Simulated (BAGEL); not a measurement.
**SeO (Selenium monoxide) at 5 levels**

We compute a comparison of 5 runs (UHF/3-21G, ROHF/6-31G*, UHF/6-31G*, ROHF/def2-TZVPPD, UHF/def2-TZVPPD) of SeO (Selenium monoxide). 

The calculation is run with BAGEL 1.2.2.

5 further runs of the same task are left out: 5 set aside as unsound or not needed.

## (1) The molecule

The species is SeO (2 atoms), meant as a triplet with charge 0. As SMILES, `O=[Se]`. The O1–Se2 distance was set to 2.888 Å, away from the relaxed value.

## (2) The energy at UHF/3-21G (density fitting with qzvpp-jkfit) (run 1)

job.json reads:

```json
{ "bagel" : [

{
  "title" : "molecule",
  "basis" : "3-21g",
  "df_basis" : "qzvpp-jkfit",
  "angstrom" : "true",
  "geometry" : [
    { "atom" : "O", "xyz" : [    0.000000,    0.000000,   -1.283390 ] },
    { "atom" : "Se", "xyz" : [    0.000000,    0.000000,    1.604210 ] }
  ]
},
{
  "title" : "uhf",
  "nopen" : 2
},
{
  "title" : "print",
  "file" : "orbitals.molden",
  "orbitals" : "true"
}

]}
```

Command:

```
$ BAGEL_NUM_THREADS=1 BAGEL job.json > job.out
```

Log:

```text
* using 1 threads per process

  ===============================================================
  ===============================================================

  *** Geometry ***

  { "atom" : "O", "xyz" : [      0.000000,      0.000000,     -2.425256 ] },
  { "atom" : "Se", "xyz" : [      0.000000,      0.000000,      3.031518 ] },

  Number of auxiliary basis functions:      343

  Since a DF basis is specified, we compute 2- and 3-index integrals:
    o Being stored without compression. Storage requirement is 0.003 GB

  Number of basis functions:       31
  Number of electrons      :       42

    * METHOD: MOLECULE                             0.06

  *** Open-shell HF ***

  === Nuclear Repulsion ===
    49.8463088039

      * DIIS with orbital gradients will be used.

  === UHF iteration (3-21g) ===
      0      -2461.67706765          0.12980023           0.02
      1      -2457.15237343          0.17619131           0.02
      2      -2451.84587944          0.34184808           0.02
      3      -2460.66415642          0.18210721           0.02
      4      -2461.15847520          0.14067335           0.02
      5      -2461.06390329          0.11117371           0.02
      6      -2461.63026500          0.10791268           0.02
      7      -2461.58999498          0.10996877           0.02
      8      -2462.18727998          0.09456024           0.02
      9      -2462.17350333          0.08376752           0.02
     10      -2459.36381163          0.18510843           0.02
     11      -2462.07673553          0.08894214           0.02
     12      -2462.46340610          0.03801653           0.02
     13      -2462.47503299          0.06903909           0.02
     14      -2462.66066964          0.02536963           0.02
     15      -2462.76923236          0.01271639           0.02
     16      -2462.81819419          0.00514135           0.02
     17      -2462.81934727          0.00230555           0.03
     18      -2462.81970327          0.00044083           0.03
     19      -2462.81977032          0.00007968           0.02
     20      -2462.81977100          0.00002983           0.02
     21      -2462.81977108          0.00000363           0.02
     22      -2462.81977108          0.00000094           0.02
     23      -2462.81977108          0.00000012           0.02
     24      -2462.81977108          0.00000003           0.02
     25      -2462.81977108          0.00000000           0.02
    * SCF iteration converged.

    * S^2 (UHF) is 2.9985

    * Permanent dipole moment:
           (    0.000000,    -0.000000,     0.151969) a.u.

    * METHOD: UHF                                  0.69

    * METHOD: PRINT                                0.00

  ===============================================================
```

It took 0.93 s on 1 thread of Arm Neoverse V2, shared host.

## (3) A single-point energy at ROHF/6-31G(d) (density fitting with qzvpp-jkfit, spherical functions) (run 2)

input.json reads:

```json
{ "bagel": [

{
  "title": "molecule",
  "basis": "6-31gs.json",
  "df_basis": "qzvpp-jkfit",
  "angstrom": "true",
  "geometry": [
    { "atom": "O", "xyz": [    0.000000,    0.000000,   -1.283390 ] },
    { "atom": "Se", "xyz": [    0.000000,    0.000000,    1.604210 ] }
  ]
},
{ "title": "rohf", "nopen": 2 },
{ "title": "print", "file": "orbitals.molden", "orbitals": "true" }

]}
```

The basis set 6-31G* is read from a file made from the Basis Set Exchange's data (not shown).

Command:

```
$ BAGEL_NUM_THREADS=1 BAGEL input.json > input.out
```

Log:

```text
* using 1 threads per process

  ===============================================================
  ===============================================================

  *** Geometry ***

  { "atom" : "O", "xyz" : [      0.000000,      0.000000,     -2.425256 ] },
  { "atom" : "Se", "xyz" : [      0.000000,      0.000000,      3.031518 ] },

  Number of auxiliary basis functions:      343

  Since a DF basis is specified, we compute 2- and 3-index integrals:
    o Being stored without compression. Storage requirement is 0.006 GB

  Number of basis functions:       46
  Number of electrons      :       42

    * METHOD: MOLECULE                             0.09

  *** Open-shell HF ***

  === Nuclear Repulsion ===
    49.8463088039

      * DIIS with orbital gradients will be used.

  === ROHF iteration (6-31gs.json) ===
      0      -2473.24096174          0.09150109           0.04
      1      -2467.27253092          0.14268905           0.04
      2      -2457.78482723          0.20571767           0.04
      3      -2472.62877212          0.09648818           0.04
      4      -2472.94673866          0.07882272           0.04
      5      -2473.01864777          0.07501604           0.04
      6      -2473.06479091          0.07221842           0.04
      7      -2472.15367756          0.10436146           0.04
      8      -2473.94756463          0.02155833           0.04
      9      -2473.88279442          0.04398840           0.04
     10      -2473.90915725          0.03098631           0.04
     11      -2473.87247945          0.03809044           0.04
     12      -2473.94343285          0.01724119           0.04
     13      -2473.95936767          0.00565512           0.04
     14      -2473.95775178          0.00412418           0.04
     15      -2473.95921600          0.00240489           0.04
     16      -2473.95786191          0.00199989           0.04
     17      -2473.95721428          0.00040062           0.04
     18      -2473.95712297          0.00012024           0.04
     19      -2473.95710533          0.00011043           0.04
     20      -2473.95709649          0.00013763           0.04
     21      -2473.95708762          0.00008886           0.04
     22      -2473.95708122          0.00025993           0.04
     23      -2473.95709265          0.00002980           0.04
     24      -2473.95708882          0.00000548           0.04
     25      -2473.95708889          0.00000894           0.04
     26      -2473.95708782          0.00000386           0.04
     27      -2473.95708814          0.00000042           0.04
     28      -2473.95708827          0.00000087           0.04
     29      -2473.95708833          0.00000098           0.04
     30      -2473.95708827          0.00000026           0.04
     31      -2473.95708830          0.00000008           0.04
     32      -2473.95708831          0.00000003           0.04
     33      -2473.95708831          0.00000006           0.04
     34      -2473.95708831          0.00000006           0.04
     35      -2473.95708832          0.00000001           0.04
    * SCF iteration converged.

    * S^2 (ROHF) is 2.0000

    * Permanent dipole moment:
           (   -0.000000,    -0.000000,    -0.997501) a.u.

    * METHOD: ROHF                                 1.45

    * METHOD: PRINT                                0.00

  ===============================================================
```

It took 1.7 s on 1 thread of Arm Neoverse V2, shared host.

Run 3 isn't shown in full; the table further down has it.

## (4) The energy at ROHF/def2-TZVPPD (density fitting with qzvpp-jkfit) (run 4)

job.json reads:

```json
{ "bagel" : [

{
  "title" : "molecule",
  "basis" : "def2-tzvppd.json",
  "df_basis" : "qzvpp-jkfit",
  "angstrom" : true,
  "geometry" : [
    { "atom" : "O", "xyz" : [       0.000000,       0.000000,      -1.283390 ] },
    { "atom" : "Se", "xyz" : [       0.000000,       0.000000,       1.604210 ] }
  ]
},

{
  "title" : "rohf",
  "nopen" : 2
},

{
  "title" : "print",
  "file" : "orbitals.molden",
  "orbitals" : true
}

]}
```

The basis set def2-TZVPPD is read from a file made from the Basis Set Exchange's data (not shown).

Command:

```
$ BAGEL_NUM_THREADS=1 BAGEL job.json > job.out
```

Log:

```text
* using 1 threads per process

  ===============================================================
  ===============================================================

  *** Geometry ***

  { "atom" : "O", "xyz" : [      0.000000,      0.000000,     -2.425256 ] },
  { "atom" : "Se", "xyz" : [      0.000000,      0.000000,      3.031518 ] },

  Number of auxiliary basis functions:      343

  Since a DF basis is specified, we compute 2- and 3-index integrals:
    o Being stored without compression. Storage requirement is 0.026 GB

  Number of basis functions:       97
  Number of electrons      :       42

    * METHOD: MOLECULE                             0.13

  *** Open-shell HF ***

  === Nuclear Repulsion ===
    49.8463088039

      * DIIS with orbital gradients will be used.

  === ROHF iteration (def2-tzvppd.json) ===
      0      -2473.18730967          0.08350704           0.10
      1      -2467.23744701          0.13936817           0.10
      2      -2457.72070830          0.17526152           0.10
      3      -2473.77846185          0.06904482           0.10
      4      -2473.81031638          0.06241446           0.10
      5      -2473.69686223          0.06498672           0.10
      6      -2473.73519252          0.06653784           0.10
      7      -2471.72414487          0.10376053           0.10
      8      -2474.18660808          0.03497126           0.10
      9      -2474.17884460          0.04762093           0.10
     10      -2474.36677280          0.02316258           0.10
     11      -2474.45203991          0.01028776           0.10
     12      -2474.48355076          0.00458811           0.10
     13      -2474.49142013          0.00149886           0.10
     14      -2474.49210499          0.00099408           0.10
     15      -2474.49227216          0.00033421           0.10
     16      -2474.49230593          0.00014230           0.10
     17      -2474.49230390          0.00001878           0.10
     18      -2474.49230595          0.00000380           0.10
     19      -2474.49230586          0.00000108           0.10
     20      -2474.49230581          0.00000037           0.10
     21      -2474.49230580          0.00000010           0.10
     22      -2474.49230580          0.00000004           0.10
     23      -2474.49230580          0.00000001           0.10
     24      -2474.49230580          0.00000001           0.10
    * SCF iteration converged.

    * S^2 (ROHF) is 2.0000

    * Permanent dipole moment:
           (    0.000000,    -0.000000,    -1.557098) a.u.

    * METHOD: ROHF                                 2.68

    * METHOD: PRINT                                0.01

  ===============================================================
```

Wall time 3 s (1 thread of Arm Neoverse V2, shared host); peak memory 0.098 GiB.

## (5) The energy at UHF/def2-TZVPPD (density fitting with qzvpp-jkfit) (run 5)

job.json reads:

```json
{ "bagel": [

{
  "title": "molecule",
  "basis": "def2-tzvppd.json",
  "df_basis": "qzvpp-jkfit",
  "angstrom": true,
  "geometry": [
    { "atom": "O", "xyz": [    0.000000,    0.000000,   -1.283390 ] },
    { "atom": "Se", "xyz": [    0.000000,    0.000000,    1.604210 ] }
  ]
},
{
  "title": "uhf",
  "nopen": 2
},
{
  "title": "print",
  "file": "orbitals.molden",
  "orbitals": true
}

]}
```

The basis set def2-TZVPPD is read from a file made from the Basis Set Exchange's data (not shown).

Command:

```
$ BAGEL_NUM_THREADS=1 BAGEL job.json > job.out
```

Log:

```text
* using 1 threads per process

  ===============================================================
  ===============================================================

  *** Geometry ***

  { "atom" : "O", "xyz" : [      0.000000,      0.000000,     -2.425256 ] },
  { "atom" : "Se", "xyz" : [      0.000000,      0.000000,      3.031518 ] },

  Number of auxiliary basis functions:      343

  Since a DF basis is specified, we compute 2- and 3-index integrals:
    o Being stored without compression. Storage requirement is 0.026 GB

  Number of basis functions:       97
  Number of electrons      :       42

    * METHOD: MOLECULE                             0.13

  *** Open-shell HF ***

  === Nuclear Repulsion ===
    49.8463088039

      * DIIS with orbital gradients will be used.

  === UHF iteration (def2-tzvppd.json) ===
      0      -2473.18730967          0.08350704           0.09
      1      -2467.23565566          0.13935105           0.09
      2      -2457.71979580          0.17527056           0.09
      3      -2473.77492127          0.06919947           0.09
      4      -2473.81554225          0.06238469           0.09
      5      -2473.70579245          0.06492709           0.10
      6      -2473.73800645          0.06654538           0.10
      7      -2472.29760010          0.11097208           0.10
      8      -2474.37284064          0.01432549           0.10
      9      -2474.46288735          0.00553105           0.10
     10      -2474.49423437          0.00358120           0.10
     11      -2474.49828642          0.00408172           0.10
     12      -2474.50111532          0.00193148           0.10
     13      -2474.50250838          0.00027832           0.10
     14      -2474.50267434          0.00013145           0.10
     15      -2474.50275195          0.00012209           0.10
     16      -2474.50279560          0.00011361           0.10
     17      -2474.50288419          0.00009467           0.10
     18      -2474.50291360          0.00007311           0.10
     19      -2474.50291567          0.00007307           0.10
     20      -2474.50291138          0.00007794           0.10
     21      -2474.50291612          0.00007763           0.10
     22      -2474.50291894          0.00008339           0.10
     23      -2474.50290650          0.00008134           0.10
     24      -2474.50293440          0.00007832           0.10
     25      -2474.50293518          0.00008158           0.10
     26      -2474.50291936          0.00007125           0.10
     27      -2474.50289556          0.00006084           0.10
     28      -2474.50289989          0.00003480           0.10
     29      -2474.50290417          0.00002502           0.10
     30      -2474.50290380          0.00001568           0.10
     31      -2474.50290445          0.00000670           0.10
     32      -2474.50290440          0.00000358           0.10
     33      -2474.50290439          0.00000236           0.10
     34      -2474.50290442          0.00000182           0.10
     35      -2474.50290443          0.00000114           0.10
     36      -2474.50290443          0.00000055           0.10
     37      -2474.50290443          0.00000016           0.10
     38      -2474.50290443          0.00000013           0.10
     39      -2474.50290443          0.00000008           0.10
     40      -2474.50290443          0.00000005           0.10
     41      -2474.50290443          0.00000003           0.10
     42      -2474.50290443          0.00000001           0.10
    * SCF iteration converged.

    * S^2 (UHF) is 2.8782

    * Permanent dipole moment:
           (    0.000000,    -0.000000,    -3.819171) a.u.

    * METHOD: UHF                                  4.43

    * METHOD: PRINT                                0.02

  ===============================================================
```

Wall time 4.8 s (1 thread of Arm Neoverse V2, shared host); peak memory 0.098 GiB.

## (6) The series

```
run                                                                level   energy (Eh)  dipole moment (D)   ⟨S²⟩  wall time
  1                         UHF/3-21G (density fitting with qzvpp-jkfit)  -2462.819771               0.39  2.998     0.93 s
  2  ROHF/6-31G* (density fitting with qzvpp-jkfit, spherical functions)  -2473.957088               2.54  2.000      1.7 s
  3   UHF/6-31G* (density fitting with qzvpp-jkfit, spherical functions)  -2474.173381               4.64  3.035      2.3 s
  4                  ROHF/def2-TZVPPD (density fitting with qzvpp-jkfit)  -2474.492306               3.96  2.000        3 s
  5                   UHF/def2-TZVPPD (density fitting with qzvpp-jkfit)  -2474.502904               9.71  2.878      4.8 s
```

## (7) Summary of results

| quantity | value |
| --- | --- |
| run 5: total energy | -2474.50290 Eh |
| run 5: dipole moment | 9.71 D |
| run 5: ⟨S²⟩ | 2.878 |

The dipole moment (its size) runs from 0.39 D (UHF/3-21G) to 9.71 D (UHF/def2-TZVPPD). The two dipoles point in opposite directions. So wide a spread suggests that the runs ended on unlike SCF solutions, not only an effect of the method. Spin contamination of the reference: run 3 ⟨S²⟩ = 3.03, run 1 ⟨S²⟩ = 3.00, run 5 ⟨S²⟩ = 2.88. Where it is this large, the reference is a mixture of spin states, and values that rest on it are in doubt. All runs together took 13 s, the longest 4.8 s.
